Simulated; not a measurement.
# ThSb (CuPt type): a single-point run

Aim: a sound single-point run of ThSb (CuPt type). The structure is shown as the input types it.

Computed with an electronic-structure code (DFT PBEsol, scalar-relativistic, plane waves, PAW, unless a step's input says otherwise).

### Step 1. The starting structure

It takes space group R-3m (No. 166, trigonal). The conventional cell has a = 4.461 Å, b = 4.461 Å, c = 10.857 Å, α = 90.00°, β = 90.00°, γ = 120.00°. Around Th (site symmetry -3m) lie 6 Sb at 3.15 Å. Around Sb (site symmetry -3m) lie 6 Th at 3.15 Å.

As a file:

```cif
data_structure
_symmetry_space_group_name_H-M 'R-3m:H'
_symmetry_Int_Tables_number 166
_cell_length_a 4.4606
_cell_length_b 4.4606
_cell_length_c 10.8568
_cell_angle_alpha 90.000
_cell_angle_beta 90.000
_cell_angle_gamma 120.000
_cell_volume 187.07
loop_
_atom_site_label
_atom_site_type_symbol
_atom_site_symmetry_multiplicity
_atom_site_Wyckoff_symbol
_atom_site_fract_x
_atom_site_fract_y
_atom_site_fract_z
_atom_site_occupancy
Th1 Th 3 b 0.33333 0.66667 0.16667 1
Sb1 Sb 3 a 0.00000 0.00000 0.00000 1
```

### Step 2. Input and run

The input, input.yaml:

```yaml
crystal:
  lattice:
    - [2.230287069008, 1.287656839679, 3.618927564394]
    - [-2.230287069008, 1.287656839679, 3.618927564394]
    - [0.0, -2.575313679307, 3.618927564412]
  atoms:
    - { symbol: Th, position: [0.5, 0.5, 0.5] }
    - { symbol: Sb, position: [0.0, 0.0, 0.0] }
basis:
  ecutwfc: 420
  ecutrho_ratio: 4
kpoints:
  mp_grid: { grid: [8, 8, 8] }
hamiltonian:
  xc: pbesol
scf:
  occupations: { method: fixed }
  max_iter: 60
output:
  forces: true
  stress: true
```

The run is started by

```sh
$ dft run input.yaml --threads 4 --pin off --max-ram 4096MiB --backend cpu --events-out ev --progress --plain --runs-dir out
```

Q: Will this input give a usable result? If not, why, and what should change?

The program refused the input before any cycle. It says: «inconsistent input (scf.occupations.method, magnetization): a σ = 0 step fill (method: fixed, or a smearing width below the step floor) cannot realise an odd electron count (27) without a locked total moment ...»

The suspect setting: scf.occupations.method is fixed. Integer fillings are wrong where bands cross the Fermi level, and an odd count or a moment must be fixed by hand.

Fix: set scf.occupations.method to gaussian.

The run behind this (2 atoms in its input) lasted 0.12 s of wall time on 4 threads (processor not recorded). The program was a development build.
